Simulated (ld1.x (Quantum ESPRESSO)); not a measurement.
**Pseudopotential generation for iodine: ultrasoft, PBE**

Do these settings give a usable potential? It is generated, then checked for transferability, scattering, ghosts and hardness.

The numbers are computed with ld1.x (Quantum ESPRESSO) 7.5 (PBE, scalar-relativistic, spin-unpolarised reference atom).

## 1. The atom and the settings

Typed settings, in words:

- element: iodine (I, Z = 53)
- type: ultrasoft
- frozen core: [Ar] 3d10
- valence charge: 25
- reference configuration: 4s2 4p6 4d10 5s1.75 5p5.25
- partial waves: 4s (bound): rcut 1.00, rcutus 1.05 bohr; 5s (bound): rcut 1.00, rcutus 1.05 bohr; 4p (bound): rcut 1.15, rcutus 1.45 bohr; 5p (bound): rcut 1.15, rcutus 1.45 bohr; 4d (bound): rcut 1.15, rcutus 1.45 bohr; 4d channel at -1.2 Ry: rcut 1.15, rcutus 1.45 bohr
- local potential: all-electron potential smoothed inside 0.95 bohr (lloc = -1)
- core correction: Bessel-smoothed model core inside 0.55 bohr
- augmentation charge: PSQ, inside the norm-conserving radii

An earlier all-electron run gives the scale for the radii.

All-electron outer shells of the reference configuration (PBE, scalar-relativistic, ld1.x):

```
shell  level (eV)  outermost node (bohr)  outermost maximum (bohr)
   3p     -859.70                   0.13                      0.28
   3d     -606.32                      –                      0.23
   4s     -180.94                   0.37                      0.68
   4p     -127.92                   0.37                      0.72
   4d      -50.61                   0.35                      0.78
   5s      -17.59                   0.88                      1.70
   5p       -7.22                   0.96                      2.02
```

## 2. Generation

The input, I.in:

```
 &input
   title='I', zed=53., rel=1, dft='PBE', iswitch=3,
   config='[Kr] 4d10 5s1.75 5p5.25',
   nld=3, rlderiv=1.60, eminld=-15.0, emaxld=5.0, deld=0.04
 /
 &inputp
   pseudotype=3, tm=.true., lloc=-1, rcloc=0.95,
   nlcc=.true., new_core_ps=.true., rcore=0.55,
   which_augfun='PSQ', rmatch_augfun_nc=.true.,
   file_pseudopw='I.UPF', file_wfcaegen='ae.wfc', file_wfcncgen='nc.wfc', file_beta='beta', file_chi='chi', file_wfcusgen='us.wfc'
 /
6
4S  1  0   2.00   0.00  1.00  1.05  0.0
5S  2  0   1.75   0.00  1.00  1.05  0.0
4P  2  1   6.00   0.00  1.15  1.45  0.0
5P  3  1   5.25   0.00  1.15  1.45  0.0
4D  3  2  10.00   0.00  1.15  1.45  0.0
4D  3  2   0.00  -1.20  1.15  1.45  0.0
 &test
   configts(1)='4s2 4p6 4d10 5s1.75 5p5.25'
 /
```

The run is started by

```sh
ld1.x < I.in > I.out
```

What the program wrote to I.out (without the banner and most projector matrices):

```text
     Program LD1 v.7.5
     --------------------------- All-electron run ----------------------------

     I
     scalar relativistic calculation

     atomic number is 53.00
     dft =PBE   lsd =0 sic =0 latt =0  beta=0.20 tr2=1.0E-14
     Exchange-correlation= PBE
                           (   1   4   3   4   0   0   0)
     mesh =1247 r(mesh) =  99.95380 a.u. xmin = -7.00 dx = 0.01250
     1 Ry =  13.60569312 eV, c = 137.03599908

     n l     nl                  e(Ry)          e(Ha)          e(eV)
     1 0     1S 1( 2.00)     -2424.3844     -1212.1922    -32985.4300
     2 0     2S 1( 2.00)      -374.5951      -187.2975     -5096.6257
     2 1     2P 1( 6.00)      -336.2054      -168.1027     -4574.3075
     3 0     3S 1( 2.00)       -75.6259       -37.8130     -1028.9430
     3 1     3P 1( 6.00)       -63.1871       -31.5936      -859.7049
     4 0     4S 1( 2.00)       -13.2991        -6.6495      -180.9430
     4 1     4P 1( 6.00)        -9.4016        -4.7008      -127.9147
     3 2     3D 1(10.00)       -44.5639       -22.2819      -606.3222
     4 2     4D 1(10.00)        -3.7198        -1.8599       -50.6108
     5 0     5S 1( 1.75)        -1.2929        -0.6464       -17.5907
     5 1     5P 1( 5.25)        -0.5308        -0.2654        -7.2217

     final scf error:  7.7E-15 reached in  24 iterations

     Etot =  -14232.610363 Ry,   -7116.305181 Ha, -193644.528935 eV

     Ekin =   14939.666431 Ry,    7469.833216 Ha,  203264.516823 eV
     Encl =  -34436.988884 Ry,  -17218.494442 Ha, -468539.102830 eV
     Eh   =    5626.708765 Ry,    2813.354383 Ha,   76555.272754 eV
     Exc  =    -361.996676 Ry,    -180.998338 Ha,   -4925.215682 eV

     normalization and overlap integrals

     s(1S/1S) =  1.000000  <r> =   0.0272  <r2> =    0.0010  r(max) =   0.0175
     s(2S/2S) =  1.000000  <r> =   0.1172  <r2> =    0.0162  r(max) =   0.0995
     s(2P/2P) =  1.000000  <r> =   0.1025  <r2> =    0.0128  r(max) =   0.0794
     s(3S/3S) =  1.000000  <r> =   0.3141  <r2> =    0.1127  r(max) =   0.2843
     s(3P/3P) =  1.000000  <r> =   0.3121  <r2> =    0.1130  r(max) =   0.2807
     s(4S/4S) =  1.000000  <r> =   0.7399  <r2> =    0.6185  r(max) =   0.6820
     s(4P/4P) =  1.000000  <r> =   0.7919  <r2> =    0.7145  r(max) =   0.7169
     s(3D/3D) =  1.000000  <r> =   0.2886  <r2> =    0.0986  r(max) =   0.2327
     s(4D/4D) =  1.000000  <r> =   0.9209  <r2> =    0.9933  r(max) =   0.7825
     s(5S/5S) =  1.000000  <r> =   1.9618  <r2> =    4.3641  r(max) =   1.6984
     s(5P/5P) =  1.000000  <r> =   2.4648  <r2> =    7.0275  r(max) =   2.0233

     ------------------------ End of All-electron run ------------------------

     --------------------- Generating US pseudopotential ---------------------

      Generating local potential from pseudized AE potential:
      Matching radius rcloc =   0.9500

      Local pseudo, rcloc= 0.956 Estimated cut-off energy=    27.17 Ry

      Computing core charge for nlcc:

       r > 0.55 : true rho core
      Core charge pseudized with two Bessel functions
      Integrated core pseudo-charge :  13.94
      Wfc-us  4S rcutus= 1.056  Estimated cut-off energy=    48.04 Ry
      Wfc-us  5S rcutus= 1.056  Estimated cut-off energy=    93.13 Ry
      Wfc-us  4P rcutus= 1.462  Estimated cut-off energy=    41.47 Ry
      Wfc-us  5P rcutus= 1.462  Estimated cut-off energy=    31.48 Ry
      Wfc-us  4D rcutus= 1.462  Estimated cut-off energy=    56.55 Ry
      Wfc-us  4D rcutus= 1.462  Estimated cut-off energy=    93.06 Ry

     Q pseudized with Bessel functions
     Expected ecutrho=     314.1240 due to l1=  2   l2=  2

     ------------------- End of pseudopotential generation -------------------

     [... the all-electron block is printed once more ...]


     Computing logarithmic derivative in   1.60557
     Computing logarithmic derivative in   1.60557
     Computing the partial wave expansion
     R is outside the sphere for l=    0 j= 0.00
     R is outside the sphere for l=    0 j= 0.00
     R is outside the sphere for l=    1 j= 0.00
     R is outside the sphere for l=    1 j= 0.00
     R is outside the sphere for l=    2 j= 0.00
     R is outside the sphere for l=    2 j= 0.00

     ---------------------- Testing the pseudopotential ----------------------

     I
     scalar relativistic calculation

     atomic number is 53.00   valence charge is 25.00
     dft =PBE   lsd =0 sic =0 latt =0  beta=0.20 tr2=1.0E-14
     mesh =1247 r(mesh) =  99.95380 xmin = -7.00 dx = 0.01250

     n l     nl             e AE (Ry)        e PS (Ry)    De AE-PS (Ry)
     1 0     4S   1( 2.00)      -13.29906      -13.29864       -0.00042
     2 1     4P   1( 6.00)       -9.40156       -9.40116       -0.00039
     3 2     4D   1(10.00)       -3.71983       -3.71951       -0.00032
     2 0     5S   1( 1.75)       -1.29289       -1.29277       -0.00012
     3 1     5P   1( 5.25)       -0.53079       -0.53073       -0.00005

     eps = 4.2E-15  iter =  9

     Etot =  -14232.610363 Ry,   -7116.305181 Ha, -193644.528935 eV
     Etotps =  -667.024187 Ry,    -333.512094 Ha,   -9075.326395 eV

     Ekin =     125.960654 Ry,      62.980327 Ha,    1713.782007 eV
     Encl =   -1310.535618 Ry,    -655.267809 Ha,  -17830.745444 eV
     Ehrt =     482.909489 Ry,     241.454744 Ha,    6570.318307 eV
     Ecxc =    -120.773760 Ry,     -60.386880 Ha,   -1643.210714 eV
     (Ecc =     -70.562241 Ry,     -35.281121 Ha,    -960.048201 eV)
     Epseu=     155.415048 Ry,      77.707524 Ha,    2114.529448 eV

     ---------------------- End of pseudopotential test ----------------------
```

It took 3.6 s on 1 thread of Neoverse-V1, shared host. This counts the later configuration tests of the new file too.

All-electron and pseudo partial waves u(r) = r·R(r), from the program's wave files:

| r (bohr) | 5p AE | 5p PS | 4d AE | 4d PS |
| --- | --- | --- | --- | --- |
| 0.072 | -0.1360 | -0.0024 | -0.2256 | 0.0016 |
| 0.145 | 0.0863 | -0.0094 | -0.5706 | 0.0129 |
| 0.217 | 0.2148 | -0.0197 | -0.5872 | 0.0417 |
| 0.290 | 0.1536 | -0.0321 | -0.3253 | 0.0942 |
| 0.362 | -0.0008 | -0.0442 | 0.0460 | 0.1706 |
| 0.435 | -0.1607 | -0.0541 | 0.4164 | 0.2708 |
| 0.507 | -0.2742 | -0.0591 | 0.7162 | 0.3862 |
| 0.580 | -0.3303 | -0.0572 | 0.9349 | 0.5113 |
| 0.652 | -0.3308 | -0.0466 | 1.0684 | 0.6323 |
| 0.725 | -0.2877 | -0.0258 | 1.1336 | 0.7420 |
| 0.798 | -0.2140 | 0.0057 | 1.1443 | 0.8293 |
| 0.870 | -0.1235 | 0.0471 | 1.1169 | 0.8870 |
| 0.942 | -0.0245 | 0.0980 | 1.0643 | 0.9133 |
| 1.015 | 0.0773 | 0.1576 | 0.9951 | 0.9082 |
| 1.088 | 0.1757 | 0.2232 | 0.9175 | 0.8752 |
| 1.160 | 0.2663 | 0.2911 | 0.8381 | 0.8218 |
| 1.232 | 0.3487 | 0.3594 | 0.7593 | 0.7552 |
| 1.305 | 0.4231 | 0.4263 | 0.6823 | 0.6822 |
| 1.378 | 0.4877 | 0.4882 | 0.6100 | 0.6102 |
| 1.450 | 0.5422 | 0.5422 | 0.5438 | 0.5438 |
| 1.522 | 0.5880 | 0.5880 | 0.4832 | 0.4832 |
| 1.595 | 0.6261 | 0.6261 | 0.4274 | 0.4274 |
| 1.668 | 0.6564 | 0.6564 | 0.3772 | 0.3772 |
| 1.740 | 0.6794 | 0.6794 | 0.3328 | 0.3328 |
| 1.812 | 0.6961 | 0.6961 | 0.2931 | 0.2931 |
| 1.885 | 0.7074 | 0.7074 | 0.2573 | 0.2573 |

## 3. Transferability test

The input, I.test.in:

```
 &input
   title='I', zed=53., rel=1, dft='PBE', iswitch=2,
   config='[Kr] 4d10 5s1.75 5p5.25'
 /
 &test
   file_pseudo='I.UPF', nconf=8,
   configts(1)='4s2 4p6 4d10 5s1.75 5p5.25',
   configts(2)='4s2 4p6 4d10 5s2 5p5',
   configts(3)='4s2 4p6 4d10 5s2 5p4',
   configts(4)='4s2 4p6 4d10 5s2 5p3',
   configts(5)='4s2 4p6 4d10 5s1 5p5',
   configts(6)='4s1 4p6 4d10 5s2 5p5',
   configts(7)='4s2 4p6 4d10 5s2 5p2',
   configts(8)='4s2 4p6 4d10 5s2 5p1'
 /
```

The run is started by

```sh
ld1.x < I.test.in > I.test.out
```

I.test.out, the pseudopotential blocks, each with the warnings that came before it:

```text
     ---------------------- Testing the pseudopotential ----------------------

     I
     scalar relativistic calculation

     atomic number is 53.00   valence charge is 25.00
     dft =PBE   lsd =0 sic =0 latt =0  beta=0.20 tr2=1.0E-14
     mesh =1247 r(mesh) =  99.95380 xmin = -7.00 dx = 0.01250

     n l     nl             e AE (Ry)        e PS (Ry)    De AE-PS (Ry)
     1 0     4S   1( 2.00)      -13.29906      -13.29864       -0.00042
     2 1     4P   1( 6.00)       -9.40156       -9.40116       -0.00039
     3 2     4D   1(10.00)       -3.71983       -3.71951       -0.00032
     2 0     5S   1( 1.75)       -1.29289       -1.29277       -0.00012
     3 1     5P   1( 5.25)       -0.53079       -0.53073       -0.00005

     eps = 4.2E-15  iter =  9

     Etot =  -14232.610363 Ry,   -7116.305181 Ha, -193644.528935 eV
     Etotps =  -667.024187 Ry,    -333.512094 Ha,   -9075.326395 eV

     Ekin =     125.960654 Ry,      62.980327 Ha,    1713.782007 eV
     Encl =   -1310.535618 Ry,    -655.267809 Ha,  -17830.745444 eV
     Ehrt =     482.909489 Ry,     241.454744 Ha,    6570.318307 eV
     Ecxc =    -120.773760 Ry,     -60.386880 Ha,   -1643.210714 eV
     (Ecc =     -70.562241 Ry,     -35.281121 Ha,    -960.048201 eV)
     Epseu=     155.415048 Ry,      77.707524 Ha,    2114.529448 eV

     ---------------------- End of pseudopotential test ----------------------

     ---------------------- Testing the pseudopotential ----------------------

     I
     [...]
     n l     nl             e AE (Ry)        e PS (Ry)    De AE-PS (Ry)
     1 0     4S   1( 2.00)      -13.27346      -13.27301       -0.00045
     2 1     4P   1( 6.00)       -9.37618       -9.37574       -0.00044
     3 2     4D   1(10.00)       -3.69545       -3.69489       -0.00056
     2 0     5S   1( 2.00)       -1.27940       -1.27925       -0.00015
     3 1     5P   1( 5.00)       -0.52079       -0.52076       -0.00003

     eps = 7.0E-15  iter =  7

     Etot =  -14232.800439 Ry,   -7116.400219 Ha, -193647.115053 eV
     Etotps =  -667.214257 Ry,    -333.607128 Ha,   -9077.912425 eV
     dEtot_ae =      -0.190076 Ry
     dEtot_ps =      -0.190070 Ry,   Delta E=      -0.000007 Ry

     [...]
     ---------------------- End of pseudopotential test ----------------------

     ---------------------- Testing the pseudopotential ----------------------

     I
     [...]
     n l     nl             e AE (Ry)        e PS (Ry)    De AE-PS (Ry)
     1 0     4S   1( 2.00)      -13.97663      -13.97450       -0.00214
     2 1     4P   1( 6.00)      -10.07894      -10.07696       -0.00197
     3 2     4D   1(10.00)       -4.39627       -4.39435       -0.00193
     2 0     5S   1( 2.00)       -1.92933       -1.92899       -0.00034
     3 1     5P   1( 4.00)       -1.12812       -1.12801       -0.00011

     eps = 1.3E-15  iter = 10

     Etot =  -14231.982320 Ry,   -7115.991160 Ha, -193635.983973 eV
     Etotps =  -666.395975 Ry,    -333.197988 Ha,   -9066.779134 eV
     dEtot_ae =       0.628043 Ry
     dEtot_ps =       0.628212 Ry,   Delta E=      -0.000169 Ry

     [...]
     ---------------------- End of pseudopotential test ----------------------

     ---------------------- Testing the pseudopotential ----------------------

     I
     [...]
     n l     nl             e AE (Ry)        e PS (Ry)    De AE-PS (Ry)
     1 0     4S   1( 2.00)      -14.77297      -14.76785       -0.00512  !
     2 1     4P   1( 6.00)      -10.87440      -10.86972       -0.00468
     3 2     4D   1(10.00)       -5.18798       -5.18367       -0.00431
     2 0     5S   1( 2.00)       -2.64620       -2.64554       -0.00066
     3 1     5P   1( 3.00)       -1.79929       -1.79908       -0.00022

     eps = 5.4E-16  iter = 11

     Etot =  -14230.523651 Ry,   -7115.261826 Ha, -193616.137782 eV
     Etotps =  -664.937072 Ry,    -332.468536 Ha,   -9046.929741 eV
     dEtot_ae =       2.086711 Ry
     dEtot_ps =       2.087116 Ry,   Delta E=      -0.000404 Ry

     [...]
     ---------------------- End of pseudopotential test ----------------------

     ---------------------- Testing the pseudopotential ----------------------

     I
     [...]
     n l     nl             e AE (Ry)        e PS (Ry)    De AE-PS (Ry)
     1 0     4S   1( 2.00)      -14.07947      -14.07732       -0.00215
     2 1     4P   1( 6.00)      -10.18083      -10.17891       -0.00192
     3 2     4D   1(10.00)       -4.49403       -4.49300       -0.00103
     2 0     5S   1( 1.00)       -1.98438       -1.98411       -0.00027
     3 1     5P   1( 5.00)       -1.17158       -1.17132       -0.00026

     eps = 3.2E-15  iter = 10

     Etot =  -14231.175313 Ry,   -7115.587657 Ha, -193625.004094 eV
     Etotps =  -665.589051 Ry,    -332.794525 Ha,   -9055.800374 eV
     dEtot_ae =       1.435049 Ry
     dEtot_ps =       1.435136 Ry,   Delta E=      -0.000087 Ry

     [...]
     ---------------------- End of pseudopotential test ----------------------

     Warning: n=2, l=1 expected 0 nodes, found 1
     ---------------------- Testing the pseudopotential ----------------------

     I
     [...]
     n l     nl             e AE (Ry)        e PS (Ry)    De AE-PS (Ry)
     1 0     4S   1( 1.00)      -14.67925      -14.64389       -0.03535  !
     2 1     4P   1( 6.00)      -10.74489      -10.71193       -0.03296  !
     3 2     4D   1(10.00)       -4.98185       -4.96324       -0.01861  !
     2 0     5S   1( 2.00)       -2.09688       -2.09404       -0.00284
     3 1     5P   1( 5.00)       -1.23731       -1.23469       -0.00261

     eps = 6.3E-15  iter = 15

     Etot =  -14218.842605 Ry,   -7109.421302 Ha, -193457.209046 eV
     Etotps =  -653.267691 Ry,    -326.633845 Ha,   -8888.159725 eV
     dEtot_ae =      13.767758 Ry
     dEtot_ps =      13.756497 Ry,   Delta E=       0.011261 Ry

     [...]
     ---------------------- End of pseudopotential test ----------------------

     ---------------------- Testing the pseudopotential ----------------------

     I
     [...]
     n l     nl             e AE (Ry)        e PS (Ry)    De AE-PS (Ry)
     1 0     4S   1( 2.00)      -15.64677      -15.63733       -0.00943  !
     2 1     4P   1( 6.00)      -11.74675      -11.73818       -0.00857  !
     3 2     4D   1(10.00)       -6.05451       -6.04679       -0.00771  !
     2 0     5S   1( 2.00)       -3.41498       -3.41388       -0.00111
     3 1     5P   1( 2.00)       -2.52054       -2.52022       -0.00032

     eps = 8.3E-15  iter = 11

     Etot =  -14228.368071 Ry,   -7114.184035 Ha, -193586.809613 eV
     Etotps =  -662.781163 Ry,    -331.390582 Ha,   -9017.597118 eV
     dEtot_ae =       4.242292 Ry
     dEtot_ps =       4.243024 Ry,   Delta E=      -0.000732 Ry

     [...]
     ---------------------- End of pseudopotential test ----------------------

     ---------------------- Testing the pseudopotential ----------------------

     I
     [...]
     n l     nl             e AE (Ry)        e PS (Ry)    De AE-PS (Ry)
     1 0     4S   1( 2.00)      -16.58820      -16.57324       -0.01497  !
     2 1     4P   1( 6.00)      -12.68609      -12.67255       -0.01353  !
     3 2     4D   1(10.00)       -6.98571       -6.97369       -0.01202  !
     2 0     5S   1( 2.00)       -4.22587       -4.22424       -0.00162
     3 1     5P   1( 1.00)       -3.28265       -3.28233       -0.00032

     eps = 7.5E-15  iter = 13

     Etot =  -14225.470376 Ry,   -7112.735188 Ha, -193547.384469 eV
     Etotps =  -659.883011 Ry,    -329.941506 Ha,   -8978.165746 eV
     dEtot_ae =       7.139987 Ry
     dEtot_ps =       7.141176 Ry,   Delta E=      -0.001189 Ry

     [...]
     ---------------------- End of pseudopotential test ----------------------
```

The tests as a table, with energies relative to 4s2 4p6 4d10 5s1.75 5p5.25. A star marks tests that logged a warning. The frozen-core shift comes from a second all-electron run, not shown, with the core orbitals held at their reference shape; it is that run's ΔE less the relaxed one.

```csv
valence configuration,charge,ΔE all-electron (eV),error AE − PS (meV),frozen-core shift (meV)
4s2 4p6 4d10 5s2 5p5,0,-2.586,-0.1,0.0
4s2 4p6 4d10 5s2 5p4,+1,8.545,-2.3,+1.8
4s2 4p6 4d10 5s2 5p3,+2,28.391,-5.5,+5.2
4s2 4p6 4d10 5s1 5p5,+1,19.525,-1.2,+1.7
4s1 4p6 4d10 5s2 5p5 *,+1,187.320,+153,+53
4s2 4p6 4d10 5s2 5p2,+3,57.719,-10.0,+10
4s2 4p6 4d10 5s2 5p1,+4,97.144,-16,+18
```

## 4. Does it scatter like the atom?

Taken from the files of the generation run. The phase is arctan(r·u′/u) with u = r·R, unwrapped, with energies in Ry. A pole is an energy at which the radial function vanishes at the test radius. The pseudo phase is shifted by a multiple of π to meet the all-electron one at the reference energy. Levels narrower than the energy grid can be missing from the poles. Left out: d, where the overlap operator is not positive , so their phases aren't trusted. The last column is the largest difference on the grid between −1 and +1 Ry.

```tsv
channel	radius (bohr)	reference (Ry)	poles AE	poles PS	window around the reference with phases within 0.05 rad (Ry)	largest difference near zero (rad)
s	1.61	-1.29	-13.14	-13.14	the whole range	0.002
p	1.61	-0.53	-9.10	-9.10	the whole range	0.007
```

Phases (rad) along the scan:

| E (Ry) | p AE | p PS | s AE | s PS |
| --- | --- | --- | --- | --- |
| -15.00 | 1.382 | 1.381 | 1.353 | 1.353 |
| -14.04 | 1.371 | 1.370 | 1.282 | 1.282 |
| -13.08 | 1.356 | 1.355 | -1.602 | -1.602 |
| -12.12 | 1.335 | 1.333 | -1.729 | -1.729 |
| -11.16 | 1.293 | 1.292 | -1.760 | -1.760 |
| -10.20 | 1.137 | 1.134 | -1.781 | -1.782 |
| -9.24 | -1.500 | -1.500 | -1.802 | -1.802 |
| -8.28 | -1.709 | -1.710 | -1.825 | -1.825 |
| -7.32 | -1.762 | -1.763 | -1.851 | -1.851 |
| -6.36 | -1.797 | -1.799 | -1.885 | -1.886 |
| -5.40 | -1.831 | -1.832 | -1.931 | -1.931 |
| -4.44 | -1.869 | -1.870 | -1.996 | -1.996 |
| -3.48 | -1.916 | -1.917 | -2.099 | -2.099 |
| -2.52 | -1.982 | -1.982 | -2.278 | -2.278 |
| -1.56 | -2.081 | -2.081 | -2.639 | -2.639 |
| -0.60 | -2.251 | -2.251 | -3.312 | -3.312 |
| 0.36 | -2.582 | -2.584 | -3.945 | -3.946 |
| 1.32 | -3.208 | -3.224 | -4.270 | -4.272 |
| 2.28 | -3.860 | -3.889 | -4.435 | -4.438 |
| 3.24 | -4.216 | -4.247 | -4.532 | -4.535 |
| 4.20 | -4.397 | -4.428 | -4.596 | -4.600 |

## 5. Cutoff and ghost test in a Bessel basis

This step uses the generator's waves and projectors in a separate script. Basis: spherical Bessel functions vanishing at 20 bohr, q² up to the cutoff; potential fixed at the reference.

No cutoffs are read. The overlap operator is not positive in d (lowest eigenvalue -2.751), so the test is not defined there. The ghost test is not conclusive.

## 6. Results

| quantity | value |
| --- | --- |
| cutoffs | not determined |
| bound ghosts | not determined |
| largest test error (AE − PS) | +153 meV, for 4s1 4p6 4d10 5s2 5p5 (this test logged a warning) |
| largest phase difference near zero energy, channels read | 0.007 rad |
| lowest eigenvalue of the overlap (Bessel basis) | -2.751 (d) |
| density cutoff estimated by the generator | 314 Ry |

The overlap operator is not positive definite in d, so a plane-wave run would break down once the basis is large enough. The worst unpolarised test, 4s1 4p6 4d10 5s2 5p5, is off by 153 meV on 187.3 eV; by total energies transferability rates as fair for so large an energy. That test lies far up in energy; among those under 40 eV, nearer to bonding, the largest error is 5.5 meV. No cutoffs are read. Ghosts could not be judged. Near zero energy the phases of the channels with partial waves that could be evaluated agree within 0.007 rad.
